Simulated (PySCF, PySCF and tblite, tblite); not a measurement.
# C₃H₈O₂Si₂: conformers and averaged spectra, part 2 of 3

PySCF and tblite. Atoms count from 0. Earlier steps stand in the parts before.

## 3. GFN2-xTB relaxation, conformer 4

What the job is given:

```
{"job": {"xc": "GFN2-xTB", "basis": "xTB", "kind": "relax"}, "charge": 0, "multiplicity": 1}
C     -1.732600     1.450200     0.577500
C     -1.757900     0.183200     0.981400
Si    -1.076800    -1.273800     0.089700
O      0.553100    -1.406000     0.257400
Si     1.924200    -0.794900    -0.426300
C      1.909000     1.063100    -0.698000
O      1.170900     1.554400    -1.539800
H     -2.162600     2.243800     1.198900
H     -1.312200     1.752800    -0.376000
H     -2.197900    -0.072900     1.954400
H     -1.422200    -1.187100    -1.355900
H     -1.723800    -2.495600     0.634300
H      3.065300    -1.152400     0.454300
H      2.168400    -1.520600    -1.711700
H      2.590700     1.663800    -0.062100
```

Output:

```text
step      E/eV     max force
  0    -601.38815    2.068
  1    -601.49213    1.779
  2    -601.54605    0.645
  3    -601.56882    0.364
  4    -601.59265    0.349
  5    -601.60323    0.422
  6    -601.61646    0.339
  7    -601.62737    0.317
  8    -601.63905    0.321
  9    -601.64719    0.284
 10    -601.65276    0.188
 11    -601.65684    0.164
 12    -601.66027    0.150
 13    -601.66299    0.146
 14    -601.66484    0.112
 15    -601.66648    0.105
 16    -601.66842    0.115
 17    -601.67025    0.095
 18    -601.67150    0.095
 19    -601.67233    0.081
 20    -601.67316    0.086
 21    -601.67424    0.091
 22    -601.67547    0.089
 23    -601.67666    0.080
 24    -601.67778    0.109
 25    -601.67905    0.116
 26    -601.68055    0.096
 27    -601.68210    0.100
 28    -601.68362    0.098
 29    -601.68520    0.089
 30    -601.68696    0.092
 31    -601.68891    0.122
 32    -601.69092    0.120
 33    -601.69298    0.154
 34    -601.69515    0.161
 35    -601.69731    0.123
 36    -601.69928    0.126
 37    -601.70122    0.134
 38    -601.70318    0.231
 39    -601.70513    0.210
 40    -601.70785    0.150
 41    -601.71097    0.188
 42    -601.71218    0.127
 43    -601.71424    0.117
 44    -601.71585    0.093
 45    -601.71688    0.071
 46    -601.71776    0.113
 47    -601.71847    0.067
 48    -601.71944    0.050
 49    -601.71982    0.040
 50    -601.71982    0.040
 51    -601.71997    0.042
 52    -601.72025    0.055
 53    -601.72050    0.065
 54    -601.72120    0.081
 55    -601.72154    0.081
 56    -601.72188    0.065
 57    -601.72230    0.084
 58    -601.72288    0.097
 59    -601.72340    0.068
 60    -601.72377    0.055
 61    -601.72408    0.053
 62    -601.72447    0.070
 63    -601.72497    0.074
 64    -601.72532    0.044
 65    -601.72555    0.046
 66    -601.72577    0.052
 67    -601.72611    0.062
 68    -601.72657    0.069
 69    -601.72707    0.063
 70    -601.72752    0.058
 71    -601.72797    0.050
 72    -601.72855    0.077
 73    -601.72930    0.081
 74    -601.73007    0.073
 75    -601.73066    0.062
 76    -601.73115    0.049
 77    -601.73164    0.057
 78    -601.73216    0.069
 79    -601.73281    0.077
 80    -601.73361    0.074
 81    -601.73454    0.088
 82    -601.73542    0.081
 83    -601.73610    0.075
 84    -601.73667    0.065
 85    -601.73731    0.066
 86    -601.73816    0.089
 87    -601.73913    0.094
 88    -601.73986    0.083
 89    -601.74032    0.105
 90    -601.74088    0.081
 91    -601.74131    0.059
 92    -601.74193    0.058
 93    -601.74267    0.058
 94    -601.74331    0.066
 95    -601.74394    0.068
 96    -601.74464    0.061
 97    -601.74537    0.073
 98    -601.74605    0.079
 99    -601.74656    0.069
100    -601.74690    0.046
101    -601.74713    0.043
102    -601.74746    0.050
103    -601.74788    0.056
104    -601.74852    0.061
105    -601.74905    0.055
106    -601.74944    0.053
107    -601.74974    0.047
108    -601.75001    0.038
109    -601.75031    0.035
110    -601.75063    0.047
111    -601.75096    0.048
112    -601.75139    0.061
113    -601.75206    0.079
114    -601.75291    0.063
115    -601.75366    0.074
116    -601.75413    0.068
117    -601.75461    0.066
118    -601.75499    0.069
119    -601.75540    0.077
120    -601.75586    0.055
121    -601.75647    0.066
122    -601.75714    0.076
123    -601.75801    0.084
124    -601.75900    0.080
125    -601.75992    0.081
126    -601.75965    0.224
127    -601.76141    0.092
128    -601.76200    0.048
129    -601.76262    0.045
130    -601.76317    0.076
131    -601.76361    0.067
132    -601.76439    0.082
133    -601.76546    0.086
134    -601.76575    0.101
135    -601.76651    0.040
136    -601.76675    0.063
137    -601.76689    0.033
138    -601.76702    0.030
139    -601.76723    0.049
140    -601.76741    0.063
141    -601.76755    0.050
142    -601.76764    0.025
143    -601.76772    0.023
144    -601.76778    0.019
145    -601.76782    0.018
146    -601.76785    0.013
147    -601.76788    0.015
148    -601.76791    0.020
149    -601.76794    0.021
150    -601.76796    0.016
151    -601.76798    0.011
152    -601.76800    0.012
153    -601.76803    0.019
154    -601.76805    0.022
155    -601.76808    0.021
156    -601.76812    0.014
157    -601.76815    0.020
158    -601.76819    0.025
159    -601.76824    0.036
160    -601.76832    0.050
161    -601.76847    0.050
162    -601.76854    0.075
163    -601.76898    0.028
164    -601.76913    0.050
165    -601.76922    0.033
166    -601.76930    0.032
167    -601.76941    0.040
168    -601.76953    0.047
169    -601.76969    0.046
170    -601.76984    0.032
171    -601.76991    0.036
172    -601.76997    0.030
173    -601.77002    0.023
174    -601.77015    0.030
175    -601.77027    0.032
176    -601.77038    0.031
177    -601.77044    0.025
178    -601.77046    0.044
179    -601.77052    0.018
180    -601.77055    0.016
181    -601.77063    0.024
182    -601.77070    0.035
183    -601.77082    0.038
184    -601.77098    0.045
185    -601.77137    0.056
186    -601.77162    0.061
187    -601.77190    0.060
188    -601.77194    0.127
189    -601.77258    0.063
190    -601.77306    0.062
191    -601.77374    0.070
192    -601.77448    0.101
193    -601.77545    0.074
194    -601.77630    0.088
195    -601.77642    0.166
196    -601.77812    0.087
197    -601.77887    0.074
198    -601.77997    0.081
199    -601.78071    0.117
200    -601.78149    0.095
201    -601.78225    0.136
202    -601.78329    0.125
203    -601.78439    0.078
204    -601.78503    0.070
205    -601.78570    0.055
206    -601.78640    0.068
207    -601.78710    0.071
208    -601.78783    0.099
209    -601.78842    0.075
210    -601.78901    0.059
211    -601.78958    0.076
212    -601.79018    0.072
213    -601.79051    0.070
214    -601.79090    0.060
215    -601.79124    0.053
216    -601.79160    0.048
217    -601.79194    0.038
218    -601.79226    0.080
219    -601.79253    0.054
220    -601.79285    0.040
221    -601.79327    0.055
222    -601.79356    0.057
223    -601.79398    0.045
224    -601.79430    0.041
225    -601.79460    0.056
226    -601.79485    0.083
227    -601.79506    0.051
228    -601.79527    0.049
229    -601.79549    0.037
230    -601.79569    0.047
231    -601.79591    0.043
232    -601.79622    0.049
233    -601.79661    0.046
234    -601.79692    0.037
235    -601.79710    0.030
236    -601.79722    0.025
237    -601.79734    0.029
238    -601.79747    0.030
239    -601.79758    0.027
240    -601.79764    0.023
241    -601.79768    0.016
242    -601.79771    0.014
243    -601.79773    0.010
244    -601.79774    0.007
245    -601.79775    0.007
246    -601.79776    0.009
247    -601.79777    0.009
248    -601.79778    0.010
249    -601.79779    0.006
250    -601.79780    0.006
251    -601.79780    0.008
252    -601.79781    0.006
253    -601.79781    0.004
254    -601.79782    0.005
255    -601.79782    0.005
256    -601.79782    0.007
257    -601.79783    0.007
258    -601.79783    0.008
259    -601.79784    0.009
260    -601.79785    0.008
261    -601.79786    0.005
262    -601.79786    0.002
```

The energy fell by 0.410 eV, and the atoms moved 1.07 Å (root mean square).

GFN2-xTB relaxation, conformer 5:

What the job is given:

```
{"job": {"xc": "GFN2-xTB", "basis": "xTB", "kind": "relax"}, "charge": 0, "multiplicity": 1}
C     -3.002500     0.629300     0.213900
C     -2.440800    -0.553400    -0.013800
Si    -0.625300    -0.910800    -0.087200
O      0.272900     0.479200     0.054400
Si     1.874000     0.854900     0.279000
C      3.070500    -0.109200    -0.801200
O      3.002100    -1.326200    -0.841200
H     -4.086700     0.731000     0.250500
H     -2.426100     1.535700     0.368400
H     -3.059100    -1.437300    -0.146800
H     -0.343800    -1.533600    -1.401700
H     -0.283500    -1.849400     1.000100
H      2.019900     2.310200    -0.001800
H      2.210900     0.701200     1.710200
H      3.813100     0.486400    -1.360600
```

Output:

```text
step      E/eV     max force
  0    -601.45165    2.101
  1    -601.53772    1.529
  2    -601.59237    0.582
  3    -601.61025    0.421
  4    -601.62698    0.333
  5    -601.63414    0.344
  6    -601.64169    0.267
  7    -601.64984    0.263
  8    -601.65605    0.271
  9    -601.66082    0.227
 10    -601.66410    0.154
 11    -601.66692    0.148
 12    -601.66971    0.151
 13    -601.67219    0.128
 14    -601.67408    0.092
 15    -601.67603    0.125
 16    -601.67868    0.158
 17    -601.68170    0.156
 18    -601.68443    0.170
 19    -601.68694    0.162
 20    -601.68995    0.192
 21    -601.69435    0.225
 22    -601.70039    0.253
 23    -601.70696    0.193
 24    -601.71240    0.151
 25    -601.71679    0.159
 26    -601.72177    0.192
 27    -601.72739    0.206
 28    -601.73251    0.187
 29    -601.73624    0.222
 30    -601.73819    0.207
 31    -601.74085    0.128
 32    -601.74314    0.176
 33    -601.74532    0.210
 34    -601.74736    0.166
 35    -601.74874    0.074
 36    -601.74976    0.105
 37    -601.75086    0.131
 38    -601.75215    0.112
 39    -601.75320    0.078
 40    -601.75379    0.046
 41    -601.75414    0.054
 42    -601.75451    0.073
 43    -601.75496    0.074
 44    -601.75534    0.052
 45    -601.75556    0.033
 46    -601.75556    0.033
 47    -601.75564    0.029
 48    -601.75591    0.025
 49    -601.75598    0.032
 50    -601.75612    0.024
 51    -601.75623    0.036
 52    -601.75638    0.048
 53    -601.75655    0.048
 54    -601.75672    0.040
 55    -601.75689    0.038
 56    -601.75703    0.035
 57    -601.75720    0.043
 58    -601.75743    0.039
 59    -601.75767    0.036
 60    -601.75788    0.028
 61    -601.75806    0.033
 62    -601.75824    0.034
 63    -601.75843    0.043
 64    -601.75866    0.042
 65    -601.75891    0.037
 66    -601.75913    0.042
 67    -601.75930    0.029
 68    -601.75943    0.027
 69    -601.75955    0.026
 70    -601.75967    0.032
 71    -601.75977    0.026
 72    -601.75984    0.019
 73    -601.75988    0.022
 74    -601.75994    0.024
 75    -601.76003    0.034
 76    -601.76012    0.029
 77    -601.76020    0.022
 78    -601.76025    0.023
 79    -601.76031    0.025
 80    -601.76041    0.036
 81    -601.76052    0.033
 82    -601.76062    0.024
 83    -601.76074    0.032
 84    -601.76088    0.038
 85    -601.76107    0.049
 86    -601.76128    0.044
 87    -601.76142    0.024
 88    -601.76151    0.024
 89    -601.76160    0.027
 90    -601.76171    0.035
 91    -601.76185    0.036
 92    -601.76198    0.028
 93    -601.76212    0.027
 94    -601.76224    0.029
 95    -601.76234    0.026
 96    -601.76242    0.021
 97    -601.76249    0.026
 98    -601.76255    0.022
 99    -601.76261    0.017
100    -601.76265    0.016
101    -601.76269    0.015
102    -601.76272    0.014
103    -601.76275    0.015
104    -601.76278    0.020
105    -601.76281    0.013
106    -601.76283    0.012
107    -601.76285    0.011
108    -601.76286    0.012
109    -601.76288    0.014
110    -601.76291    0.013
111    -601.76295    0.015
112    -601.76298    0.014
113    -601.76302    0.016
114    -601.76305    0.017
115    -601.76310    0.023
116    -601.76316    0.024
117    -601.76321    0.019
118    -601.76325    0.020
119    -601.76332    0.019
120    -601.76342    0.029
121    -601.76357    0.036
122    -601.76369    0.031
123    -601.76383    0.027
124    -601.76397    0.034
125    -601.76416    0.030
126    -601.76431    0.032
127    -601.76440    0.018
128    -601.76443    0.013
129    -601.76446    0.010
130    -601.76448    0.017
131    -601.76450    0.011
132    -601.76453    0.014
133    -601.76456    0.016
134    -601.76459    0.016
135    -601.76461    0.014
136    -601.76464    0.011
137    -601.76467    0.015
138    -601.76470    0.021
139    -601.76475    0.024
140    -601.76481    0.028
141    -601.76489    0.025
142    -601.76497    0.021
143    -601.76504    0.023
144    -601.76510    0.027
145    -601.76516    0.025
146    -601.76522    0.020
147    -601.76529    0.023
148    -601.76539    0.035
149    -601.76554    0.048
150    -601.76573    0.052
151    -601.76595    0.054
152    -601.76613    0.063
153    -601.76634    0.086
154    -601.76661    0.057
155    -601.76710    0.059
156    -601.76740    0.042
157    -601.76780    0.046
158    -601.76814    0.066
159    -601.76845    0.047
160    -601.76880    0.094
161    -601.76915    0.079
162    -601.76961    0.035
163    -601.76982    0.031
164    -601.76995    0.032
165    -601.77008    0.027
166    -601.77019    0.029
167    -601.77027    0.023
168    -601.77032    0.019
169    -601.77036    0.012
170    -601.77038    0.013
171    -601.77041    0.017
172    -601.77043    0.018
173    -601.77046    0.012
174    -601.77048    0.008
175    -601.77049    0.010
176    -601.77050    0.009
177    -601.77050    0.006
178    -601.77051    0.005
179    -601.77051    0.006
180    -601.77052    0.009
181    -601.77052    0.009
182    -601.77053    0.006
183    -601.77053    0.004
184    -601.77054    0.003
```

Gain 0.319 eV; displacement 0.51 Å root mean square.

## 4. Shieldings, conformer 1: PBE0/pcSseg-1

What the job is given:

```
{"job": {"xc": "PBE0", "basis": "pcSseg-1", "kind": "nmr", "pop": true}, "charge": 0, "multiplicity": 1}
C      1.618449     1.118053    -0.703389
C      2.095308     0.040437    -0.099378
Si     1.074217    -1.176492     0.912960
O     -0.493120    -0.731445     0.895578
Si    -1.855762     0.091789     0.634968
C     -2.059306     0.183531    -1.272403
O     -2.932434     0.785719    -1.843862
H      2.236191     1.793475    -1.276187
H      0.570228     1.374129    -0.649697
H      3.155289    -0.168294    -0.185310
H      1.465586    -1.159408     2.322655
H      1.092860    -2.513256     0.318384
H     -2.933557    -0.697718     1.220523
H     -1.734734     1.439398     1.184073
H     -1.303628    -0.371930    -1.878005
```

Output:

```text
coarse grid: 13640 points
cycle   1  E = -847.7234042054  dE =  8.070e-01  |g| = 1.036e+00  |ddm| = 3.571e+00
cycle   2  E = -847.1938827727  dE =  5.295e-01  |g| = 1.945e+00  |ddm| = 2.092e+00
cycle   3  E = -847.9165552203  dE = -7.227e-01  |g| = 2.178e-01  |ddm| = 1.516e+00
cycle   4  E = -847.9243634290  dE = -7.808e-03  |g| = 1.081e-01  |ddm| = 1.942e-01
cycle   5  E = -847.9263071308  dE = -1.944e-03  |g| = 2.812e-02  |ddm| = 8.439e-02
cycle   6  E = -847.9264766322  dE = -1.695e-04  |g| = 5.238e-03  |ddm| = 2.496e-02
cycle   7  E = -847.9264823222  dE = -5.690e-06  |g| = 1.397e-03  |ddm| = 4.678e-03
final grid: 122872 points
cycle   8  E = -847.9874819835  dE = -3.332e-06  |g| = 1.320e-02  |ddm| = 2.157e-02
cycle   9  E = -847.9874023136  dE =  7.967e-05  |g| = 2.458e-02  |ddm| = 2.116e-02
cycle  10  E = -847.9875134582  dE = -1.111e-04  |g| = 2.504e-03  |ddm| = 1.412e-02
cycle  11  E = -847.9875147497  dE = -1.291e-06  |g| = 4.080e-04  |ddm| = 1.808e-03
cycle  12  E = -847.9875147753  dE = -2.563e-08  |g| = 1.398e-04  |ddm| = 3.903e-04
cycle  13  E = -847.9875147795  dE = -4.216e-09  |g| = 2.338e-05  |ddm| = 1.210e-04
cycle  14  E = -847.9875147796  dE = -1.010e-10  |g| = 1.247e-05  |ddm| = 3.307e-05
converged SCF energy = -847.9875147796

GIAO shielding tensors (ppm)
atom      isotropic    diamagn.    paramagn.     s11        s22        s33       span
  0 C       44.778     257.154    -212.376    -82.894     45.701    171.528    254.422
  1 C       43.652     263.770    -220.119    -70.622     34.292    167.285    237.907
  2 Si     379.955     880.999    -501.044    340.178    363.371    436.314     96.136
  3 O      329.303     400.159     -70.856    267.576    352.185    368.146    100.570
  4 Si     406.739     880.314    -473.575    345.766    387.849    486.602    140.836
  5 C      -65.458     256.483    -321.942   -184.352    -91.065     79.042    263.393
  6 O     -640.378     395.391   -1035.768  -1768.221   -559.445    406.533   2174.754
  7 H       25.051      29.718      -4.667     22.385     24.538     28.230      5.845
  8 H       25.501      36.076     -10.575     22.630     24.448     29.425      6.795
  9 H       25.325      29.581      -4.255     23.615     25.463     26.897      3.282
 10 H       26.209      28.872      -2.664     22.710     24.835     31.081      8.371
 11 H       26.104      29.496      -3.392     22.541     24.648     31.123      8.582
 12 H       26.821      28.124      -1.303     22.681     25.662     32.121      9.440
 13 H       26.772      29.944      -3.172     23.221     25.437     31.658      8.437
 14 H       19.257      31.972     -12.715     13.461     21.043     23.266      9.804
```

Run time: 24 s. Hardware: 1 thread of Arm Neoverse V2, shared host; peak memory 0.78 GiB.

This run: HOMO -6.94 eV, LUMO -1.58 eV; dipole 2.59 D.

The fields below are evaluated on a grid from the run's orbitals.

Frontier orbitals at PBE0/pcSseg-1, with the share of their density that lies nearest to each atom:

| orbital | energy (eV) | lies on |
| --- | --- | --- |
| HOMO | -6.94 | O6 52 %; H14 15 %; C5 13 % |
| LUMO | -1.58 | C5 40 %; O6 31 %; H14 9 % |

ELF in a plane through or near 6 of the atoms.

Ten even steps from ' ' (0.00) to '@' (1.00):
```
                                                        
                                                        
                                                        
              --%%@@%%..                                
            --%%@@@@@@++                                
            ::%%@@@@@@++==##**        ..::::::..        
              --%%@@****@@@@@@..    ..::--++++--..      
              ..==++::--@@@@@@..  ..::..::++**++..      
        ==****++**%%%%++**##..  ..==++::    ::::        
        ++%%%%##++****::        ::==**++..              
        ..======++##%%==..--++++  ==++  ....            
              ..==**++::--######::##**..****--          
                --++--..--%%##%%**  ..@@@@@@@@##        
            ::**@@@@@@##::++####==::%%@@@@@@@@%%..      
            **@@@@@@@@@@::..++++..  ##@@@@@@@@**        
            ++@@@@@@@@@@..          ::%%@@@@**          
            ..++@@@@@@%%..            ..::..            
                  ::..                                  
                                                        
                                                        
```
The map spans 11.5 Å across and 10.0 Å up, centred on the molecule. Atoms in the plane (x, y in Å): C0 (-1.5, 1.4), Si4 (1.8, -0.7), H7 (-2.0, 2.4), H8 (-0.4, 1.4), H10 (-1.8, -2.3), H12 (2.7, -1.8).

On the surface of density 0.002 e/bohr³ the electrostatic potential runs from -1.46 V near O6 to 1.44 V near H9.

## 5. Shieldings, conformer 2: PBE0/pcSseg-1

What the job is given:

```
{"job": {"xc": "PBE0", "basis": "pcSseg-1", "kind": "nmr", "pop": false}, "charge": 0, "multiplicity": 1}
C      2.867473    -0.285557     0.865411
C      1.617407    -0.404343     0.444086
Si     0.887639     0.475070    -1.048226
O     -0.704242     0.771227    -0.778130
Si    -2.200748     0.500816    -0.271467
C     -2.320573    -1.271595     0.458211
O     -1.382817    -2.023175     0.557038
H      3.246424    -0.823050     1.721775
H      3.574495     0.360262     0.368948
H      0.955086    -1.075190     0.980401
H      0.941611    -0.345109    -2.259897
H      1.427624     1.820113    -1.247856
H     -2.502469     1.448053     0.798922
H     -3.092992     0.580018    -1.424612
H     -3.318333    -1.614515     0.813485
```

Output:

```text
coarse grid: 13640 points
cycle   1  E = -847.7215345718  dE =  8.067e-01  |g| = 1.041e+00  |ddm| = 3.554e+00
cycle   2  E = -847.1114782619  dE =  6.101e-01  |g| = 2.041e+00  |ddm| = 2.343e+00
cycle   3  E = -847.9177241210  dE = -8.062e-01  |g| = 2.168e-01  |ddm| = 1.783e+00
cycle   4  E = -847.9253034794  dE = -7.579e-03  |g| = 1.149e-01  |ddm| = 1.981e-01
cycle   5  E = -847.9274856859  dE = -2.182e-03  |g| = 2.973e-02  |ddm| = 8.607e-02
cycle   6  E = -847.9276731279  dE = -1.874e-04  |g| = 5.588e-03  |ddm| = 2.678e-02
cycle   7  E = -847.9276801095  dE = -6.982e-06  |g| = 1.147e-03  |ddm| = 5.465e-03
final grid: 122872 points
cycle   8  E = -847.9888498230  dE = -1.145e-06  |g| = 1.337e-02  |ddm| = 1.807e-02
cycle   9  E = -847.9887675879  dE =  8.224e-05  |g| = 2.493e-02  |ddm| = 2.236e-02
cycle  10  E = -847.9888819976  dE = -1.144e-04  |g| = 2.530e-03  |ddm| = 1.530e-02
cycle  11  E = -847.9888833438  dE = -1.346e-06  |g| = 4.166e-04  |ddm| = 1.917e-03
cycle  12  E = -847.9888833723  dE = -2.850e-08  |g| = 1.334e-04  |ddm| = 4.101e-04
cycle  13  E = -847.9888833759  dE = -3.647e-09  |g| = 2.084e-05  |ddm| = 1.074e-04
cycle  14  E = -847.9888833760  dE = -1.025e-10  |g| = 4.682e-06  |ddm| = 2.821e-05
converged SCF energy = -847.9888833760

GIAO shielding tensors (ppm)
atom      isotropic    diamagn.    paramagn.     s11        s22        s33       span
  0 C       45.557     252.803    -207.246    -82.120     48.105    170.687    252.807
  1 C       40.422     263.684    -223.262    -75.540     33.104    163.701    239.241
  2 Si     375.734     880.993    -505.259    335.916    364.981    426.304     90.388
  3 O      324.873     400.010     -75.137    259.113    336.455    379.051    119.938
  4 Si     399.939     881.642    -481.703    353.298    373.723    472.796    119.498
  5 C      -63.050     254.882    -317.932   -196.201    -85.407     92.458    288.659
  6 O     -594.267     404.636    -998.903  -1657.699   -549.191    424.087   2081.786
  7 H       25.263      29.483      -4.221     21.966     25.026     28.796      6.830
  8 H       25.691      30.173      -4.482     22.087     25.377     29.608      7.521
  9 H       24.577      35.140     -10.564     21.524     24.474     27.732      6.208
 10 H       26.309      29.841      -3.532     23.015     25.277     30.636      7.621
 11 H       26.460      29.956      -3.496     22.719     25.580     31.081      8.362
 12 H       26.550      29.909      -3.360     22.880     25.332     31.437      8.557
 13 H       26.516      28.855      -2.340     22.733     25.230     31.584      8.851
 14 H       19.563      26.432      -6.869     14.214     21.245     23.231      9.016
```

Run time: 16 s. Hardware: 1 thread of Arm Neoverse V2, shared host; peak memory 0.8 GiB.

Key values: HOMO -7.04 eV, LUMO -1.52 eV; dipole 1.39 D.

[end of part 2 of 3]
